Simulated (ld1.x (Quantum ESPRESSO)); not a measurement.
# Pseudopotential generation for Fr: TM, PBE

Aim: build the potential from the settings below, then test how well it stands in for the atom: other configurations, scattering, ghost states and the plane-wave cutoff that it needs.

Method: ld1.x (Quantum ESPRESSO) 7.5, PBE, scalar-relativistic.

**1. The atom and the settings**

Typed settings, in words:

| Item | Value |
| --- | --- |
| element | francium (Fr, Z = 87) |
| type | norm-conserving Troullier–Martins (Kleinman–Bylander form) |
| frozen core | [Rn] |
| valence charge | 1 |
| reference configuration | 7s1 7p0 |
| partial waves | 7s (bound): rc 4.15 bohr; 6d channel at 0.05 Ry: rc 4.35 bohr; 5f channel at 0.4 Ry: rc 3.40 bohr; 7p (bound, empty): rc 3.95 bohr |
| local potential | the p channel |
| core correction | Bessel-smoothed model core, default radius (core density twice the valence density) |

The outer shells as boxes (Hund's rule for the drawing; the calculation is spin-unpolarised):

```
[Rn] core
7s [↑ ]
7p [  ][  ][  ]
```

The nodes and maxima of the atom's own shells, from an earlier all-electron run, set the scale for the radii.

All-electron outer shells of the reference configuration (PBE, scalar-relativistic, ld1.x):

```json
{"shell": "6p", "level (eV)": "-12.21", "outermost node (bohr)": "1.01", "outermost maximum (bohr)": "1.93"}
{"shell": "7s", "level (eV)": "-2.17", "outermost node (bohr)": "2.12", "outermost maximum (bohr)": "4.58"}
{"shell": "7p", "level (eV)": "-0.61", "outermost node (bohr)": "2.81", "outermost maximum (bohr)": "7.00"}
{"shell": "6d", "level (eV)": "-0.22", "outermost node (bohr)": "1.29", "outermost maximum (bohr)": "4.81"}
```

**2. The generation run**

Input file Fr.in:

```
 &input
   title='Fr', zed=87., rel=1, dft='PBE', iswitch=3,
   config='[Rn] 5f-2 6d-2 7s1 7p0',
   nld=4, rlderiv=4.70, eminld=-2.0, emaxld=5.0, deld=0.02
 /
 &inputp
   pseudotype=2, tm=.true., lloc=1,
   nlcc=.true., new_core_ps=.true.,
   file_pseudopw='Fr.UPF', file_wfcaegen='ae.wfc', file_wfcncgen='nc.wfc', file_beta='beta', file_chi='chi'
 /
4
7S  1  0   1.00   0.00  4.15  4.15  0.0
6D  3  2  -2.00   0.05  4.35  4.35  0.0
5F  4  3  -2.00   0.40  3.40  3.40  0.0
7P  2  1   0.00   0.00  3.95  3.95  0.0
 &test
   configts(1)='7s1 7p0'
 /
```

On the command line:

```sh
$ ld1.x < Fr.in > Fr.out
```

Output in Fr.out (without the banner and most projector matrices):

```text
     Program LD1 v.7.5
     --------------------------- All-electron run ----------------------------

     Fr
     scalar relativistic calculation

     atomic number is 87.00
     dft =PBE   lsd =0 sic =0 latt =0  beta=0.20 tr2=1.0E-14
     Exchange-correlation= PBE
                           (   1   4   3   4   0   0   0)
     mesh =1287 r(mesh) = 100.39294 a.u. xmin = -7.00 dx = 0.01250
     1 Ry =  13.60569312 eV, c = 137.03599908

     n l     nl                  e(Ry)          e(Ha)          e(eV)
     1 0     1S 1( 2.00)     -7454.2557     -3727.1278   -101420.3152
     2 0     2S 1( 2.00)     -1363.6448      -681.8224    -18553.3321
     2 1     2P 1( 6.00)     -1152.1225      -576.0612    -15675.4247
     3 0     3S 1( 2.00)      -336.3703      -168.1851     -4576.5508
     3 1     3P 1( 6.00)      -276.7859      -138.3930     -3765.8646
     4 0     4S 1( 2.00)       -81.3830       -40.6915     -1107.2723
     4 1     4P 1( 6.00)       -61.8903       -30.9452      -842.0611
     3 2     3D 1(10.00)      -220.7715      -110.3858     -3003.7498
     5 0     5S 1( 2.00)       -16.3009        -8.1504      -221.7846
     5 1     5P 1( 6.00)       -10.5502        -5.2751      -143.5433
     4 2     4D 1(10.00)       -40.8189       -20.4095      -555.3701
     6 0     6S 1( 2.00)        -2.0914        -1.0457       -28.4553
     5 2     5D 1(10.00)        -4.2350        -2.1175       -57.6198
     4 3     4F 1(14.00)       -17.9464        -8.9732      -244.1736
     6 1     6P 1( 6.00)        -0.8972        -0.4486       -12.2075
     7 0     7S 1( 1.00)        -0.1594        -0.0797        -2.1693
     7 1     7P 1( 0.00)        -0.0445        -0.0223        -0.6055

     final scf error:  1.7E-15 reached in  26 iterations

     Etot =  -48517.208602 Ry,  -24258.604301 Ha, -660110.251427 eV

     Ekin =   55907.774861 Ry,   27953.887430 Ha,  760664.027947 eV
     Encl = -121919.753412 Ry,  -60959.876706 Ha,-1658802.750551 eV
     Eh   =   18350.519882 Ry,    9175.259941 Ha,  249671.542161 eV
     Exc  =    -855.749933 Ry,    -427.874967 Ha,  -11643.070984 eV

     normalization and overlap integrals

     s(1S/1S) =  1.000000  <r> =   0.0148  <r2> =    0.0003  r(max) =   0.0090
     s(2S/2S) =  1.000000  <r> =   0.0622  <r2> =    0.0046  r(max) =   0.0528
     s(2P/2P) =  1.000000  <r> =   0.0572  <r2> =    0.0040  r(max) =   0.0443
     s(3S/3S) =  1.000000  <r> =   0.1604  <r2> =    0.0295  r(max) =   0.1491
     s(3P/3P) =  1.000000  <r> =   0.1635  <r2> =    0.0310  r(max) =   0.1491
     s(4S/4S) =  1.000000  <r> =   0.3501  <r2> =    0.1382  r(max) =   0.3317
     s(4P/4P) =  1.000000  <r> =   0.3751  <r2> =    0.1597  r(max) =   0.3531
     s(3D/3D) =  1.000000  <r> =   0.1484  <r2> =    0.0258  r(max) =   0.1220
     s(5S/5S) =  1.000000  <r> =   0.7497  <r2> =    0.6284  r(max) =   0.7023
     s(5P/5P) =  1.000000  <r> =   0.8475  <r2> =    0.8070  r(max) =   0.7859
     s(4D/4D) =  1.000000  <r> =   0.3914  <r2> =    0.1764  r(max) =   0.3576
     s(6S/6S) =  1.000000  <r> =   1.7622  <r2> =    3.4830  r(max) =   1.5826
     s(5D/5D) =  1.000000  <r> =   1.0341  <r2> =    1.2213  r(max) =   0.9018
     s(4F/4F) =  1.000000  <r> =   0.3972  <r2> =    0.1863  r(max) =   0.3156
     s(6P/6P) =  1.000000  <r> =   2.2592  <r2> =    5.7989  r(max) =   1.9330
     s(7S/7S) =  1.000000  <r> =   5.5138  <r2> =   34.7146  r(max) =   4.5795
     s(7P/7P) =  1.000000  <r> =   8.5605  <r2> =   84.0923  r(max) =   7.0048

     ------------------------ End of All-electron run ------------------------

     --------------------- Generating NC pseudopotential ---------------------

      Generating local pot.: lloc=1, matching radius rcloc =   3.9500

      Computing core charge for nlcc:

       r > 3.94 : true rho core
      Core charge pseudized with two Bessel functions
      Integrated core pseudo-charge :   5.48

      Wfc   7S  rcut= 4.196  Using Troullier-Martins method

      Wfc   6D  rcut= 4.302  Using Troullier-Martins method

      Wfc   5F  rcut= 3.435  Using Troullier-Martins method

     ------------------- End of pseudopotential generation -------------------

     [... the all-electron block is printed once more ...]


     Computing logarithmic derivative in   4.72497
     Computing logarithmic derivative in   4.72497
     Computing the partial wave expansion
     R is outside the sphere for l=    0 j= 0.00
       no projector for channel:   1
     R is outside the sphere for l=    2 j= 0.00
     R is outside the sphere for l=    3 j= 0.00

     ---------------------- Testing the pseudopotential ----------------------

     Fr
     scalar relativistic calculation

     atomic number is 87.00   valence charge is  1.00
     dft =PBE   lsd =0 sic =0 latt =0  beta=0.20 tr2=1.0E-14
     mesh =1287 r(mesh) = 100.39294 xmin = -7.00 dx = 0.01250

     n l     nl             e AE (Ry)        e PS (Ry)    De AE-PS (Ry)
     1 0     7S   1( 1.00)       -0.15944       -0.15944        0.00000
     2 1     7P   1( 0.00)       -0.04450       -0.04467        0.00016

     eps = 5.8E-16  iter =  3

     Etot =  -48517.208602 Ry,  -24258.604301 Ha, -660110.251427 eV
     Etotps =    -3.525983 Ry,      -1.762992 Ha,     -47.973444 eV

     Ekin =       0.091300 Ry,       0.045650 Ha,       1.242197 eV
     Encl =      -0.088460 Ry,      -0.044230 Ha,      -1.203565 eV
     Ehrt =       0.163480 Ry,       0.081740 Ha,       2.224257 eV
     Ecxc =      -3.464804 Ry,      -1.732402 Ha,     -47.141064 eV
     (Ecc =      -3.227399 Ry,      -1.613700 Ha,     -43.911006 eV)
     Epseu=      -0.227498 Ry,      -0.113749 Ha,      -3.095268 eV

     ---------------------- End of pseudopotential test ----------------------
```

It took 1.7 s on 1 thread of Intel Xeon 6975P-C, shared host. (Generation and the later configuration tests together.)

All-electron and pseudo partial waves u(r) = r·R(r), from the program's wave files:

```csv
r (bohr),7p AE,7p PS,7s AE,7s PS
0.217,-0.0270,0.0105,-0.0574,0.0077
0.435,0.0050,0.0385,0.0461,0.0159
0.652,0.0801,0.0738,0.1242,0.0250
0.870,0.0427,0.1043,-0.0072,0.0357
1.088,-0.0341,0.1206,-0.1461,0.0486
1.305,-0.0976,0.1207,-0.2104,0.0643
1.522,-0.1333,0.1089,-0.2032,0.0834
1.740,-0.1427,0.0922,-0.1476,0.1069
1.957,-0.1319,0.0764,-0.0671,0.1351
2.175,-0.1072,0.0648,0.0226,0.1682
2.392,-0.0740,0.0585,0.1102,0.2058
2.610,-0.0362,0.0577,0.1906,0.2470
2.827,0.0033,0.0628,0.2601,0.2897
3.045,0.0429,0.0747,0.3187,0.3319
3.262,0.0811,0.0941,0.3660,0.3708
3.480,0.1175,0.1207,0.4034,0.4047
3.697,0.1513,0.1516,0.4315,0.4317
3.915,0.1828,0.1828,0.4517,0.4518
4.132,0.2115,0.2115,0.4651,0.4651
4.350,0.2378,0.2378,0.4728,0.4728
4.567,0.2613,0.2613,0.4755,0.4755
4.785,0.2825,0.2825,0.4741,0.4741
5.002,0.3012,0.3012,0.4693,0.4693
5.220,0.3177,0.3177,0.4616,0.4616
5.437,0.3318,0.3318,0.4517,0.4517
5.655,0.3438,0.3438,0.4396,0.4396
```

**3. Transferability test**

Input file Fr.test.in:

```
 &input
   title='Fr', zed=87., rel=1, dft='PBE', iswitch=2,
   config='[Rn] 5f-2 6d-2 7s1 7p0'
 /
 &test
   file_pseudo='Fr.UPF', nconf=3,
   configts(1)='7s1 7p0',
   configts(2)='7s0.5 7p0',
   configts(3)='7s0 7p1'
 /
```

On the command line:

```sh
$ ld1.x < Fr.test.in > Fr.test.out
```

Fr.test.out, the pseudopotential blocks:

```text
     ---------------------- Testing the pseudopotential ----------------------

     Fr
     scalar relativistic calculation

     atomic number is 87.00   valence charge is  1.00
     dft =PBE   lsd =0 sic =0 latt =0  beta=0.20 tr2=1.0E-14
     mesh =1287 r(mesh) = 100.39294 xmin = -7.00 dx = 0.01250

     n l     nl             e AE (Ry)        e PS (Ry)    De AE-PS (Ry)
     1 0     7S   1( 1.00)       -0.15944       -0.15944        0.00000
     2 1     7P   1( 0.00)       -0.04450       -0.04467        0.00016

     eps = 1.9E-16  iter =  3

     Etot =  -48517.208602 Ry,  -24258.604301 Ha, -660110.251427 eV
     Etotps =    -3.525983 Ry,      -1.762992 Ha,     -47.973444 eV

     Ekin =       0.091300 Ry,       0.045650 Ha,       1.242196 eV
     Encl =      -0.088460 Ry,      -0.044230 Ha,      -1.203565 eV
     Ehrt =       0.163480 Ry,       0.081740 Ha,       2.224256 eV
     Ecxc =      -3.464804 Ry,      -1.732402 Ha,     -47.141064 eV
     (Ecc =      -3.227399 Ry,      -1.613700 Ha,     -43.911006 eV)
     Epseu=      -0.227498 Ry,      -0.113749 Ha,      -3.095267 eV

     ---------------------- End of pseudopotential test ----------------------

     ---------------------- Testing the pseudopotential ----------------------

     Fr
     [...]
     n l     nl             e AE (Ry)        e PS (Ry)    De AE-PS (Ry)
     1 0     7S   1( 0.50)       -0.29443       -0.29599        0.00156
     2 1     7P   1( 0.00)       -0.14746       -0.15230        0.00484

     eps = 6.1E-16  iter =  4

     Etot =  -48517.095869 Ry,  -24258.547934 Ha, -660108.717608 eV
     Etotps =    -3.412927 Ry,      -1.706463 Ha,     -46.435233 eV
     dEtot_ae =       0.112734 Ry
     dEtot_ps =       0.113056 Ry,   Delta E=      -0.000323 Ry

     [...]
     ---------------------- End of pseudopotential test ----------------------

     ---------------------- Testing the pseudopotential ----------------------

     Fr
     [...]
     n l     nl             e AE (Ry)        e PS (Ry)    De AE-PS (Ry)
     1 0     7S   1( 0.00)       -0.21564       -0.21342       -0.00222
     2 1     7P   1( 1.00)       -0.09354       -0.09232       -0.00122

     eps = 4.5E-15  iter = 14

     Etot =  -48517.090508 Ry,  -24258.545254 Ha, -660108.644678 eV
     Etotps =    -3.407959 Ry,      -1.703979 Ha,     -46.367642 eV
     dEtot_ae =       0.118094 Ry
     dEtot_ps =       0.118024 Ry,   Delta E=       0.000070 Ry

     [...]
     ---------------------- End of pseudopotential test ----------------------
```

Excitation and ionisation energies from 7s1 7p0, with the error of the potential.

| valence configuration | charge | ΔE all-electron (eV) | error AE − PS (meV) |
| --- | --- | --- | --- |
| 7s0.5 7p0 | +0.5 | 1.534 | -4.4 |
| 7s0 7p1 | 0 | 1.607 | +1.0 |

**4. Scattering by logarithmic derivatives**

Taken from the files of the generation run. The phase is arctan(r·u′/u) with u = r·R, unwrapped, with energies in Ry. A pole is an energy at which the radial function vanishes at the test radius. The pseudo phase is shifted by a multiple of π to meet the all-electron one at the reference energy. Levels narrower than the energy grid can be missing from the poles. The last column is the largest difference on the grid between −1 and +1 Ry.

| channel | radius (bohr) | reference (Ry) | poles AE | poles PS | window around the reference with phases within 0.05 rad (Ry) | largest difference near zero (rad) |
| --- | --- | --- | --- | --- | --- | --- |
| s | 4.72 | -0.16 | 0.55, 3.44 | 0.56, 2.89 | below 1.8 | 0.002 |
| p | 4.72 | -0.04 | -0.86, 1.27, 4.42 | 0.10, 2.10, 4.56 | -0.6 to 0.0 | 2.895 |
| d | 4.72 | 0.05 | 0.38, 2.52 | 0.40, 3.10 | below 0.7 | 0.101 |
| f | 4.72 | 0.40 | 0.67, 1.99, 4.56 | 0.75, 3.92 | below 0.5 | 0.204 |

Phases (rad) along the scan:

```csv
E (Ry),p AE,p PS,f AE,f PS
-2.00,1.410,-1.727,1.431,1.432
-1.52,1.378,-1.751,1.413,1.415
-1.04,1.253,-1.790,1.388,1.390
-0.56,-1.815,-1.862,1.343,1.348
-0.08,-2.072,-2.074,1.236,1.247
0.40,-3.954,-6.076,-0.012,-0.011
0.88,-4.596,-7.491,-1.868,-1.664
1.36,-4.731,-7.730,-4.341,-1.956
1.84,-4.830,-7.821,-4.671,-3.436
2.32,-5.038,-7.880,-4.791,-4.425
2.80,-7.026,-7.946,-5.002,-4.590
3.28,-7.679,-8.136,-7.270,-4.659
3.76,-7.787,-10.695,-7.729,-4.701
4.24,-7.839,-10.946,-7.818,-4.734
4.72,-7.878,-11.015,-7.870,-4.768
```

**5. Plane-wave convergence, by spherical Bessel functions**

This step uses the generator's waves and projectors in a separate script. Basis: spherical Bessel functions vanishing at 20 bohr, q² up to the cutoff; potential fixed at the reference.

All-electron valence levels (Ry): 7s -0.1594, 7p -0.0445. The lowest levels of each channel (Ry) by cutoff; the last column sums, over occupied levels, occupation times the distance from the level at 400 Ry. A positive value at high cutoff is not a bound level.

```csv
cutoff (Ry),s #1,s #2,d #1,f #1,p #1,Σ f·Δε (mRy)
6,-2.7496,-0.1593,-0.0147,0.0779,-0.0418,0.1
8,-2.9373,-0.1594,-0.0150,0.0778,-0.0421,0.0
10,-2.9966,-0.1594,-0.0150,0.0777,-0.0422,0.0
400,-3.0401,-0.1594,-0.0151,0.0775,-0.0436,0.0
```

The sum stays within 10 mRy from 6 Ry or less and within 1 mRy from 6 Ry or less. The sum leaves out empty levels, which can need more. Ghost test: ghost state, bound below the all-electron valence or empty levels of the same l: s at -41.4 eV.

**6. Outcome**

| quantity | value |
| --- | --- |
| cutoffs for 10 and 1 mRy, occupied levels | 6 Ry or less and 6 Ry or less |
| bound ghosts | s at -41.36 eV |
| largest test error (AE − PS) | -4.4 meV, for 7s0.5 7p0 |
| largest phase difference near zero energy, channels read | 2.895 rad |

In words: It has a bound ghost (s), a state that the atom doesn't have, and that rules the file out. The worst unpolarised test, 7s0.5 7p0, is off by 4.4 meV on 1.5 eV; by total energies transferability rates as very good. Atomic tests can pass in spite of a ghost, since they solve only for the levels asked. By its cutoff, 6 Ry or less for the looser tolerance, it is soft on the atom at that tolerance. Near zero energy the largest phase difference among the channels read is 2.89 rad, in the p channel. A step near π is an extra or missing state, not a misfit of shape. The pseudo curves have a pole with no partner nearby in the atom's: p at 0.10 Ry. At positive energy that is a spurious or a displaced resonance. These are tests on the free atom; a crystal test is still owed.
